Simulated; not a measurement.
# Ga3O2: a trial structure relaxed, part 2 of 2

Aim: relax Ga3O2 from this start, anti-corundum type (R-3c, No. 167), and see where it ends.

DFT PBE, scalar-relativistic, plane waves, PAW. Earlier steps stand in the parts before.

### 4 Full relaxation

The input, input.yaml:

```yaml
crystal:
  lattice:
    - [2.4359710227, 1.4064085257, 7.3867218062]
    - [-2.4359710227, 1.4064085257, 7.3867218062]
    - [0.0, -2.8128170514, 7.3867218062]
  atoms:
    - { symbol: Ga, position: [0.5779709016, 0.9220290984, 0.25] }
    - { symbol: Ga, position: [0.25, 0.5779709016, 0.9220290984] }
    - { symbol: Ga, position: [0.9220290984, 0.25, 0.5779709016] }
    - { symbol: Ga, position: [0.4220290984, 0.0779709016, 0.75] }
    - { symbol: Ga, position: [0.75, 0.4220290984, 0.0779709016] }
    - { symbol: Ga, position: [0.0779709016, 0.75, 0.4220290984] }
    - { symbol: O, position: [0.3061148386, 0.3061148386, 0.3061148386] }
    - { symbol: O, position: [0.1938851614, 0.1938851614, 0.1938851614] }
    - { symbol: O, position: [0.6938851614, 0.6938851614, 0.6938851614] }
    - { symbol: O, position: [0.8061148386, 0.8061148386, 0.8061148386] }
basis:
  ecutwfc: 420
kpoints:
  mp_grid: { grid: [12, 12, 12] }
hamiltonian:
  xc: pbe
scf:
  occupations: { method: gaussian, width: 0.1 }
output:
  forces: true
  stress: true
  eigenvalues: true
  write_density: true
  write_potential: true
  elf: true
  volumetric_format: npy
relax:
  adjacent_minimum: "off"
  f_tol: 0.01
  max_steps: 80
  cell: { stress_tol: 0.05 }
```

Command:

```console
$ dft run input.yaml --threads 1 --pin off --max-ram 2560MiB --backend cpu --events-out ev --progress --plain --runs-dir out
```

Standard output:

```text
Warning: RAYON_NUM_THREADS=1 ignored (pool sized by the plan → 1); use --threads N
basis.fft_grid_basis auto: the FFT boxes are laid along the combinations [[1, -1, 0], [0, 1, 0], [0, -1, 1]] of the cell's own vectors, 4.872, 7.904 and 4.872 Å long. The dense box has 36×54×36 points. Along the cell's own vectors, as sized, it would have 54×54×54, 2.25 times as many. Of the 12 symmetry operations that the crystal satisfies within crystal.symmetry.tolerance (time reversal apart; of a slab, those that keep its plane) the dense box along the cell's own vectors carries 12, and the one as laid loses 8 of those. basis.fft_grid_basis: typed keeps the cell's own vectors: state it where this run's energies or levels are differenced outside the engine with another run's, or held beside a run that keeps those vectors. Those combinations have planes normal to reciprocal vector 3, as the cell's own vectors have. Each planar average written beside output.write_density, output.write_potential has a row for each plane of the box: 36. The volumetric files lie along those combinations, not along the cell's own vectors: a cube or XSF file states them, and fields.json those of NumPy files.
[... 9 set-up lines as earlier in the session ...]
Crystal: 10 atoms, lattice volume = 151.840 Å³
Basis set: ecut = 420 eV, 2959 PW (Γ), FFT grids on a1−a2, a2, −a2+a3, exchange–correlation on 72×108×72 points (8 copies of the dense FFT grid, shifted against one another)
Bands: 62, of which v1, the nominal top of the filled ones, is band 51 counted from 1 (50 counted from 0)
[... 1 set-up line as earlier in the session ...]
Space group: R-3c (ITA 167), of the structure as read, at distance tolerance 5.3e-5 Å
k-points: 189 of 1728
[... 8 set-up lines as earlier in the session ...]
SCF iter   1: F=—  HF=-24965.205217 eV  |F-HF|=—  |Δ(HF+E_count)|=         —  Δρ=3.75e-3  dr2=2.44e-2  ethr=1.77e-3  ⟨swp⟩=5.6  Hψ=39592  notcnv=0  defer=246
preconditioner: auto → LDOS  [metal: Δε(μ)=0.003 eV  Ē_g=15.404 eV  σ=0.100 eV  W_gap=0.02  n_scr=36 (ndim 8)  ℏωp=30.4 eV  f_vac=0.048  D(μ)=5.59/eV (n_scr^D=42)  β→1.0]
SCF iter   2: F=—  HF=-24965.205108 eV  |F-HF|=—  |Δ(HF+E_count)|=   1.09e-4  Δρ=3.09e-3  dr2=1.62e-2  ethr=2.40e-5  ⟨swp⟩=2.0  Hψ=24658  notcnv=0  defer=537
SCF iter   3: F=—  HF=-24965.198868 eV  |F-HF|=—  |Δ(HF+E_count)|=   6.24e-3  Δρ=4.76e-4  dr2=3.19e-4  ethr=1.59e-5  ⟨swp⟩=2.0  Hψ=20324  notcnv=0  defer=537
SCF iter   4: F=—  HF=-24965.198817 eV  |F-HF|=—  |Δ(HF+E_count)|=   5.10e-5  Δρ=2.47e-4  dr2=4.95e-5  ethr=3.13e-7  ⟨swp⟩=2.0  Hψ=20190  notcnv=0  defer=537
SCF iter   5: F=—  HF=-24965.198757 eV  |F-HF|=—  |Δ(HF+E_count)|=   6.06e-5  Δρ=4.83e-5  dr2=2.36e-6  ethr=4.86e-8  ⟨swp⟩=2.0  Hψ=20166  notcnv=0  defer=537
SCF iter   6: F=—  HF=-24965.198761 eV  |F-HF|=—  |Δ(HF+E_count)|=   3.87e-6  Δρ=1.15e-5  dr2=1.98e-7  ethr=2.31e-9  ⟨swp⟩=2.5  Hψ=21067  notcnv=0  defer=537
SCF iter   7: F=-24965.198761 eV  HF=-24965.198761 eV  |F-HF|=1.72e-8  |Δ(HF+E_count)|=   6.88e-8  Δρ=3.34e-6  dr2=2.27e-8  ethr=9.80e-11  ⟨swp⟩=12.5  Hψ=71528  notcnv=0
SCF 1 converged in 7 iterations: F = -24965.198761 eV  dr2 = 2.27e-8
relax step   1: F+E_penalty+E_count = -24965.19876060 eV  Δ(F+E_penalty+E_count) = +0.000e0 eV  max|allowed force component| = 3.691e-2 eV/Å  Δτ_max = 0.0000 Å  P = +0.024 GPa  Ω = 151.840 Å³  (7 SCF iters, dr2 threshold 1.00e-7 eV, accepted)
Crystal: 10 atoms, lattice volume = 152.860 Å³
Basis set: ecut = 420 eV, 2983 PW (Γ), FFT grids on a1−a2, a2, −a2+a3, exchange–correlation on 72×108×72 points (8 copies of the dense FFT grid, shifted against one another)
Initial density: handed on by an earlier stage of this run
Initial wavefunctions: those handed on with the density
iter 1 solved again at ethr=1.18e-6 eV; its pass at ethr=3.10e-3 eV (dr2=1.20e-3 eV) is discarded
SCF iter   1: F=—  HF=-24965.198429 eV  |F-HF|=—  |Δ(HF+E_count)|=         —  Δρ=1.45e-3  dr2=1.23e-3  ethr=1.18e-6  ⟨swp⟩=2.0  Hψ=56459  notcnv=0
preconditioner: auto → LDOS  [metal: Δε(μ)=0.001 eV  Ē_g=15.354 eV  σ=0.100 eV  W_gap=0.01  n_scr=36 (ndim 8)  ℏωp=30.3 eV  f_vac=0.052  D(μ)=5.63/eV (n_scr^D=42)  β→1.0]
SCF iter   2: F=—  HF=-24965.198328 eV  |F-HF|=—  |Δ(HF+E_count)|=   1.00e-4  Δρ=5.72e-4  dr2=2.85e-4  ethr=1.18e-6  ⟨swp⟩=2.0  Hψ=21386  notcnv=0
SCF iter   3: F=—  HF=-24965.198231 eV  |F-HF|=—  |Δ(HF+E_count)|=   9.78e-5  Δρ=1.78e-4  dr2=4.39e-5  ethr=2.79e-7  ⟨swp⟩=2.0  Hψ=21338  notcnv=0
SCF iter   4: F=—  HF=-24965.198188 eV  |F-HF|=—  |Δ(HF+E_count)|=   4.24e-5  Δρ=5.27e-5  dr2=4.13e-6  ethr=4.30e-8  ⟨swp⟩=2.0  Hψ=20524  notcnv=0
SCF iter   5: F=—  HF=-24965.198188 eV  |F-HF|=—  |Δ(HF+E_count)|=   7.44e-8  Δρ=1.54e-5  dr2=6.17e-7  ethr=4.05e-9  ⟨swp⟩=3.0  Hψ=22680  notcnv=0
SCF iter   6: F=-24965.198188 eV  HF=-24965.198188 eV  |F-HF|=6.56e-8  |Δ(HF+E_count)|=   1.50e-7  Δρ=6.61e-6  dr2=8.96e-8  ethr=1.34e-10  ⟨swp⟩=9.5  Hψ=84922  notcnv=0
SCF 2 converged in 6 iterations: F = -24965.198188 eV  dr2 = 8.96e-8
relax step   2: F+E_penalty+E_count = -24965.19818807 eV  Δ(F+E_penalty+E_count) = +5.725e-4 eV  max|allowed force component| = 4.662e-2 eV/Å  Δτ_max = 0.0112 Å  P = -0.125 GPa  Ω = 152.860 Å³  energy of the carried Pulay correction = -2.427e-3 eV  (6 SCF iters, dr2 threshold 1.37e-7 eV, accepted)
Crystal: 10 atoms, lattice volume = 153.157 Å³
Basis set: ecut = 420 eV, 2989 PW (Γ), FFT grids on a1−a2, a2, −a2+a3, exchange–correlation on 72×108×72 points (8 copies of the dense FFT grid, shifted against one another)
iter 1 solved again at ethr=1.55e-7 eV; its pass at ethr=3.10e-3 eV (dr2=1.59e-4 eV) is discarded
SCF iter   1: F=—  HF=-24965.197931 eV  |F-HF|=—  |Δ(HF+E_count)|=         —  Δρ=4.57e-4  dr2=1.46e-4  ethr=1.55e-7  ⟨swp⟩=2.0  Hψ=47799  notcnv=0
preconditioner: auto → LDOS  [metal: Δε(μ)=0.002 eV  Ē_g=15.360 eV  σ=0.100 eV  W_gap=0.01  n_scr=36 (ndim 8)  ℏωp=30.3 eV  f_vac=0.053  D(μ)=5.63/eV (n_scr^D=36)  β→1.0]
SCF iter   2: F=—  HF=-24965.197908 eV  |F-HF|=—  |Δ(HF+E_count)|=   2.30e-5  Δρ=1.23e-4  dr2=1.16e-5  ethr=1.43e-7  ⟨swp⟩=2.0  Hψ=21399  notcnv=0
SCF iter   3: F=—  HF=-24965.197887 eV  |F-HF|=—  |Δ(HF+E_count)|=   2.09e-5  Δρ=1.63e-5  dr2=7.16e-7  ethr=1.13e-8  ⟨swp⟩=2.0  Hψ=21392  notcnv=0
SCF iter   4: F=—  HF=-24965.197887 eV  |F-HF|=—  |Δ(HF+E_count)|=   2.05e-8  Δρ=1.50e-5  dr2=3.50e-7  ethr=1.33e-10  ⟨swp⟩=9.9  Hψ=88550  notcnv=0
SCF iter   5: F=-24965.197887 eV  HF=-24965.197887 eV  |F-HF|=1.79e-8  |Δ(HF+E_count)|=   9.71e-8  Δρ=4.10e-6  dr2=2.06e-8  ethr=1.33e-10  ⟨swp⟩=6.0  Hψ=77592  notcnv=0
SCF 3 converged in 5 iterations: F = -24965.197887 eV  dr2 = 2.06e-8
relax step   3: F+E_penalty+E_count = -24965.19788686 eV  Δ(F+E_penalty+E_count) = +3.012e-4 eV  max|allowed force component| = 1.839e-2 eV/Å  Δτ_max = 0.0022 Å  P = -0.080 GPa  Ω = 153.157 Å³  energy of the carried Pulay correction = -3.131e-3 eV  (5 SCF iters, dr2 threshold 1.36e-7 eV, accepted)
[... 9 lines left out ...]
relax step   4: F+E_penalty+E_count = -24965.19788877 eV  Δ(F+E_penalty+E_count) = -1.916e-6 eV  max|allowed force component| = 1.201e-2 eV/Å  Δτ_max = 0.0019 Å  P = +0.035 GPa  Ω = 153.180 Å³  energy of the carried Pulay correction = -3.185e-3 eV  (5 SCF iters, dr2 threshold 2.49e-8 eV, accepted)
[... 8 lines left out ...]
relax step   5: F+E_penalty+E_count = -24965.19787624 eV  Δ(F+E_penalty+E_count) = +1.253e-5 eV  max|allowed force component| = 2.572e-4 eV/Å  Δτ_max = 0.0006 Å  P = -0.000 GPa  Ω = 153.192 Å³  energy of the carried Pulay correction = -3.214e-3 eV  (4 SCF iters, dr2 threshold 1.09e-8 eV, accepted)
[... 10 lines left out ...]
relax step   6: F+E_penalty+E_count = -24965.20175796 eV  Δ(F+E_penalty+E_count) = -3.882e-3 eV  max|allowed force component| = 2.879e-4 eV/Å  Δτ_max = 0.0000 Å  P = +0.038 GPa  Ω = 153.192 Å³  stress off target by 1.05e-1 GPa  SCF on the basis re-selected at this cell (its energy is not comparable with the rows above)  (7 SCF iters)
[... 11 lines left out ...]
relax step   7: F+E_penalty+E_count = -24965.20105539 eV  Δ(F+E_penalty+E_count) = +7.026e-4 eV  max|allowed force component| = 7.207e-4 eV/Å  Δτ_max = 0.0027 Å  P = +0.008 GPa  Ω = 153.518 Å³  energy of the carried Pulay correction = -8.362e-4 eV  (6 SCF iters, dr2 threshold 2.78e-8 eV, accepted)
iter 1 solved again at ethr=5.87e-8 eV; its pass at ethr=3.10e-3 eV (dr2=5.99e-5 eV) is discarded
SCF iter   1: F=—  HF=-24965.200318 eV  |F-HF|=—  |Δ(HF+E_count)|=         —  Δρ=2.48e-4  dr2=2.14e-6  ethr=5.87e-8  ⟨swp⟩=3.3  Hψ=72839  notcnv=0
preconditioner: auto → LDOS  [metal: Δε(μ)=0.003 eV  Ē_g=15.358 eV  σ=0.100 eV  W_gap=0.02  n_scr=36 (ndim 8)  ℏωp=30.3 eV  f_vac=0.054  D(μ)=5.62/eV (n_scr^D=36)  β→1.0]
SCF iter   2: F=—  HF=-24965.201911 eV  |F-HF|=—  |Δ(HF+E_count)|=   1.59e-3  Δρ=9.81e-6  dr2=1.15e-7  ethr=2.10e-9  ⟨swp⟩=2.0  Hψ=16412  notcnv=0
SCF iter   3: F=—  HF=-24965.201911 eV  |F-HF|=—  |Δ(HF+E_count)|=   3.36e-9  Δρ=4.19e-6  dr2=2.12e-8  ethr=1.13e-10  ⟨swp⟩=2.0  Hψ=21404  notcnv=0
SCF iter   4: F=—  HF=-24965.201911 eV  |F-HF|=—  |Δ(HF+E_count)|=   5.49e-9  Δρ=1.70e-6  dr2=2.77e-9  ethr=2.08e-11  ⟨swp⟩=2.0  Hψ=20698  notcnv=0
SCF iter   5: F=—  HF=-24965.201911 eV  |F-HF|=—  |Δ(HF+E_count)|=   1.10e-9  Δρ=5.54e-7  dr2=4.65e-10  ethr=2.72e-12  ⟨swp⟩=2.0  Hψ=20373  notcnv=0
SCF iter   6: F=-24965.201911 eV  HF=-24965.201911 eV  |F-HF|=3.64e-12  |Δ(HF+E_count)|=  4.00e-11  Δρ=1.82e-7  dr2=4.67e-11  ethr=1.00e-12  ⟨swp⟩=6.3  Hψ=55213  notcnv=0
SCF 8 converged in 6 iterations: F = -24965.201911 eV  dr2 = 4.67e-11
relax step   8: F+E_penalty+E_count = -24965.20191069 eV  Δ(F+E_penalty+E_count) = -8.553e-4 eV  max|allowed force component| = 6.708e-4 eV/Å  Δτ_max = 0.0000 Å  P = +0.016 GPa  Ω = 153.518 Å³  stress off target by 2.75e-2 GPa  SCF on the basis re-selected at this cell (its energy is not comparable with the rows above)  (6 SCF iters)
basis re-selected at this cell: Δ(F+E_penalty+E_count) = -8.553e-4 eV, ΔP = +0.008 GPa vs the last step (what re-selecting the basis moved, of the pressure what is left beyond the Pulay correction that the steps carried, after the strain that the cell walked since its last selection, with what the two solves' SCF thresholds leave and, on support functions, any second-order correction that the steps lacked; it is no measure of the basis error at this ecutwfc). This SCF's stress stands 2.75e-2 GPa from its target on what of the cell is left free (relax.cell.stress_tol is 5.00e-2 GPa) and its largest allowed force component is 6.71e-4 eV/Å (relax.f_tol is 1.00e-2 eV/Å): within both
SCF converged after 6 iterations
Free energy (F): -24965.201911 eV
Harris-Foulkes:  -24965.201911 eV  (|F-HF|=3.64e-12)
Internal energy: -24965.173824 eV  (E = F + TS)
E sigma→0 (E₀):  -24965.187867 eV
Entropy (-TS):   -0.028087 eV (-2.809 meV/atom)
Fermi energy:    7.932333 eV
--- Per-component energies (eV) ---
  E_band       = -365.349455
  E_kinetic    = 1384.570063
  E_local      = -13333.837071  (includes V_loc(G=0)·N_el)
  E_nonlocal   = 2745.204202
  E_hartree    = 6085.503341
  E_xc         = -705.247667
  E_vxc        = -718.281733  (∫ρ·V_xc dr)
  E_paw        = -12566.726895  (= ΣΔE_a)
  E_vpaw       = -2614.020134  (= ΣTr[D̂ρ^β])
  E_aug_tail   = 0.008545  (compensation charges beyond the density's cutoff)
  E_ewald      = -8574.648341
  E_smearing   = -0.028087  (= −TS)
  E_closure    = 0.000000  (closes the sum)
  Σ components = -24965.201911   (vs F -24965.201911, Δ=0.00e0)
--- Forces (eV/Å), atoms counted from 1 ---
  atom   1  Ga     0.00023203    -0.00000000    -0.00000000
  atom   2  Ga    -0.00011601     0.00020094    -0.00000000
  atom   3  Ga    -0.00011601    -0.00020094     0.00000000
  atom   4  Ga    -0.00023203     0.00000000     0.00000000
  atom   5  Ga     0.00011601    -0.00020094     0.00000000
  atom   6  Ga     0.00011601     0.00020094    -0.00000000
  atom   7  O     -0.00000000    -0.00000000    -0.00067080
  atom   8  O     -0.00000000     0.00000000     0.00067080
  atom   9  O      0.00000000     0.00000000     0.00067080
  atom  10  O      0.00000000    -0.00000000    -0.00067080
  max |Σ_I F_I| component: 9.27e-18 eV/Å
--- Stress (GPa, compression-positive) ---
        0.010694       0.000000      -0.000000
        0.000000       0.010694       0.000000
       -0.000000       0.000000       0.027459
  P = ⅓ Tr σ = 0.0163 GPa (0.163 kbar)
--- Band table (eV; the first three rows and the last of 189) ---
  k-point 0: bands = ["-11.5668", "-11.2223", "-10.5452", "-10.2637", "-7.0044", "-6.9866", "-6.9127", "-6.9127", "-6.9118", "-6.9118", "-6.8901", "-6.8901", "-6.8833", "-6.8833", "-6.8427", "-6.8360", "-6.7991", "-6.7991", "-6.7963", "-6.7963", "-6.7603", "-6.7591", "-6.7059", "-6.7059", "-6.7047", "-6.7047", "-6.6904", "-6.6904", "-6.6843", "-6.6843", "-6.6458", "-6.5434", "-6.3818", "-6.1797", "-0.3038", "0.7073", "2.0003", "2.0003", "2.6434", "2.6434", "2.7316", "3.9224", "3.9224", "4.6374", "4.6374", "4.8164", "5.0781", "5.3521", "7.4112", "7.4203", "7.4203", "7.8096", "7.8096", "8.7095", "9.4320", "11.5818", "11.5818", "12.0749", "12.0970", "12.0970", "13.8140", "13.8140"]
  k-point 1: bands = ["-11.5580", "-11.2251", "-10.5410", "-10.2694", "-6.9983", "-6.9810", "-6.9144", "-6.9136", "-6.9058", "-6.9049", "-6.8951", "-6.8902", "-6.8850", "-6.8789", "-6.8387", "-6.8368", "-6.8335", "-6.8286", "-6.8056", "-6.8001", "-6.7286", "-6.7284", "-6.7125", "-6.7119", "-6.7072", "-6.7060", "-6.7008", "-6.6968", "-6.6874", "-6.6813", "-6.6221", "-6.5388", "-6.3737", "-6.1805", "-0.3053", "0.6455", "1.9798", "1.9983", "2.3864", "2.5825", "3.0773", "3.9036", "3.9590", "4.5498", "4.6414", "4.7976", "5.1009", "5.3390", "6.8286", "7.2507", "7.4750", "7.8780", "8.0586", "9.3742", "9.7106", "11.5200", "11.6389", "12.0404", "12.1022", "12.1463", "13.4516", "13.8509"]
  k-point 2: bands = ["-11.5329", "-11.2340", "-10.5286", "-10.2859", "-6.9821", "-6.9666", "-6.9204", "-6.9198", "-6.9047", "-6.9022", "-6.8955", "-6.8949", "-6.8832", "-6.8818", "-6.8689", "-6.8641", "-6.8262", "-6.8168", "-6.8101", "-6.8052", "-6.7410", "-6.7325", "-6.7287", "-6.7283", "-6.7107", "-6.7097", "-6.6838", "-6.6826", "-6.6703", "-6.6690", "-6.5920", "-6.5313", "-6.3527", "-6.1835", "-0.3045", "0.4898", "1.9276", "1.9759", "2.1786", "2.4330", "3.4543", "3.9168", "4.0442", "4.3676", "4.6440", "4.7157", "5.1336", "5.2651", "6.4805", "6.5965", "7.6316", "8.0589", "8.6275", "10.1952", "10.4210", "11.5250", "11.8002", "11.9394", "12.2058", "12.3006", "12.8968", "13.9511"]
  k-point 188: bands = ["-11.4191", "-11.4191", "-10.3807", "-10.3807", "-6.9951", "-6.9951", "-6.9118", "-6.9118", "-6.9118", "-6.9118", "-6.8866", "-6.8866", "-6.8866", "-6.8866", "-6.8383", "-6.8383", "-6.7981", "-6.7981", "-6.7981", "-6.7981", "-6.7601", "-6.7601", "-6.7053", "-6.7053", "-6.7053", "-6.7053", "-6.6875", "-6.6875", "-6.6875", "-6.6875", "-6.6117", "-6.6117", "-6.2645", "-6.2645", "0.1683", "0.1683", "2.2468", "2.2468", "2.2468", "2.2468", "3.2668", "3.2668", "4.4045", "4.4045", "4.4045", "4.4045", "5.9133", "5.9133", "7.4911", "7.4911", "7.4911", "7.4911", "8.1615", "8.1615", "9.9140", "9.9140", "11.8765", "11.8765", "11.8765", "11.8765", "14.7741", "14.7741"]
--- Relaxed structure (6 steps of the walk, 6 accepted, 2 SCFs on fresh bases) ---
  F+E_penalty+E_count = -24965.20191069 eV   max|allowed force component| = 6.708e-4 eV/Å   (the final SCF, on the basis selected at the relaxed cell)
  cell:  # Å, volume = 153.5176 Å³
    - [2.433597774035919, 1.4050383299389118, 7.482898193035818]
    - [-2.433597774035919, 1.4050383299389118, 7.482898193035818]
    - [-1.462542645991888e-33, -2.8100766598778235, 7.482898193035818]
  atoms:
    - { symbol: Ga, position: [0.5776724976535295, 0.9223275023464705, 0.25] }
    - { symbol: Ga, position: [0.25000000000000006, 0.5776724976535295, 0.9223275023464705] }
    - { symbol: Ga, position: [0.9223275023464704, 0.2499999999999999, 0.5776724976535295] }
    - { symbol: Ga, position: [0.42232750234647054, 0.07767249765352957, 0.75] }
    - { symbol: Ga, position: [0.75, 0.42232750234647054, 0.07767249765352963] }
    - { symbol: Ga, position: [0.07767249765352957, 0.75, 0.4223275023464706] }
    - { symbol: O, position: [0.30533000459478404, 0.30533000459478404, 0.30533000459478404] }
    - { symbol: O, position: [0.19466999540521598, 0.19466999540521598, 0.19466999540521598] }
    - { symbol: O, position: [0.694669995405216, 0.694669995405216, 0.694669995405216] }
    - { symbol: O, position: [0.8053300045947839, 0.8053300045947839, 0.8053300045947839] }
```

It took 17 min on 1 thread of Arm Neoverse V1, shared host; peak memory 1.3 GiB.

Relaxation path:

| step | E - E(step 1) (eV/cell) | largest force component (eV/Å) | pressure (GPa) | volume (Å³) |
| --- | --- | --- | --- | --- |
| 1 | 0.0000 | 0.0369 | 0.02 | 151.84 |
| 2 | 0.0006 | 0.0466 | -0.12 | 152.86 |
| 3 | 0.0009 | 0.0184 | -0.08 | 153.16 |
| 4 | 0.0009 | 0.0120 | 0.03 | 153.18 |
| 5 | 0.0009 | 0.0003 | 0.00 | 153.19 |
| 6 | -0.0030 | 0.0003 | 0.04 | 153.19 |
| 7 | -0.0023 | 0.0007 | 0.01 | 153.52 |
| 8 | -0.0032 | 0.0007 | 0.02 | 153.52 |

Step 1 is the start. Steps 6, 8 each repeat the geometry before them on a plane-wave basis chosen anew, so the energy can jump there without any move.

Lengths and angles in the start's conventional setting:

|  | before | after | change |
| --- | --- | --- | --- |
| a (Å) | 4.872 | 4.867 | -0.1 % |
| b (Å) | 4.872 | 4.867 | -0.1 % |
| c (Å) | 22.160 | 22.449 | +1.3 % |
| volume (Å³/atom) | 15.18 | 15.35 | +1.1 % |
| shortest distance (Å) | 2.025 | 2.021 | -0.2 % |
| space group (0.01 Å) | R-3c | R-3c | same |

The run keeps the 12 symmetry operations of the start, so it could not have lowered the symmetry.

The maps below are laid out on this run's own conventional cell (a, b, c = 4.867, 4.867, 22.449 Å).

Density in a lattice plane of the grid's cell (edges 4.87 and 22.45 Å, at 0.000 of the third edge), which holds Ga and O.

Values in e/Å³, 12 rows by 6 columns:
```
 0.21  0.61 45.74  0.62  0.17  0.23
 1.68  0.24  0.04  0.04  0.04  0.24
 0.29  0.23  0.19  0.63 45.35  0.69
 1.67  0.24  0.04  0.04  0.04  0.24
 0.18  0.59 45.53  0.61  0.16  0.22
 0.02  0.02  0.04  0.06  0.04  0.02
 0.18  0.22  0.16  0.61 45.53  0.59
 1.67  0.24  0.04  0.04  0.04  0.24
 0.29  0.69 45.35  0.63  0.19  0.23
 1.68  0.24  0.04  0.04  0.04  0.24
 0.21  0.23  0.17  0.62 45.74  0.61
 0.02  0.02  0.04  0.06  0.04  0.02
```
Columns run along the first of these edges and rows up along the second, over one cell in 6 and 12 even steps from the bottom left corner. Atoms in the plane (fractional): Ga at (0.33, 0.25), Ga at (0.33, 0.92), Ga at (0.34, 0.58), Ga at (0.67, 0.75), Ga at (0.67, 0.08), Ga at (0.66, 0.42), O at (0.00, 0.31), O at (0.00, 0.19), O at (0.00, 0.69), O at (0.00, 0.81).

ELF in the same plane.

Values, 12 rows by 6 columns:
```
0.50 0.31 0.26 0.23 0.32 0.50
0.88 0.52 0.02 0.05 0.03 0.55
0.11 0.15 0.33 0.37 0.24 0.18
0.88 0.52 0.03 0.05 0.03 0.55
0.49 0.30 0.24 0.23 0.32 0.50
0.02 0.02 0.03 0.03 0.03 0.02
0.49 0.50 0.32 0.23 0.24 0.30
0.88 0.55 0.03 0.05 0.03 0.52
0.11 0.18 0.24 0.37 0.33 0.15
0.88 0.55 0.03 0.05 0.02 0.52
0.50 0.50 0.32 0.23 0.26 0.31
0.02 0.02 0.03 0.03 0.03 0.02
```
Columns run along the first of these edges and rows up along the second, over one cell in 6 and 12 even steps from the bottom left corner. Atoms in the plane (fractional): Ga at (0.33, 0.25), Ga at (0.33, 0.92), Ga at (0.34, 0.58), Ga at (0.67, 0.75), Ga at (0.67, 0.08), Ga at (0.66, 0.42), O at (0.00, 0.31), O at (0.00, 0.19), O at (0.00, 0.69), O at (0.00, 0.81).

Both are smooth fields of the valence electrons: close to the nuclei they are not physical.

Maxima of ELF outside the ion cores: 0.88 beside O, off the lines to its neighbours, 0.6 Å from O; 0.82 in the shell around O, 0.6 Å from O; 0.56 beside Ga, off the lines to its neighbours, 1.2 Å from Ga.

### 5 Results

This closing draws on all 2 parts. Changes of volume or cell count from the first structure of part 1.

Formation energies count from the elements, computed with the same settings in runs not shown here.

| quantity | value |
| --- | --- |
| cell (conventional) | a = 4.867 Å, b = 4.867 Å, c = 22.449 Å, α = 90.00°, β = 90.00°, γ = 120.00° |
| space group | R-3c (No. 167) |
| volume | 15.35 Å³/atom |
| gap on the mesh | none (metal) |
| formation energy from the elements | -0.719 eV/atom |

**Reading.** The space group stayed R-3c, and from the first guess the volume went from 13.81 to 15.35 Å³/atom. With -0.72 eV/atom it lies under the elements, which doesn't yet make it stable against other compounds of them. Spin polarisation is off in the runs that give these values; a magnetic solution could lie lower.
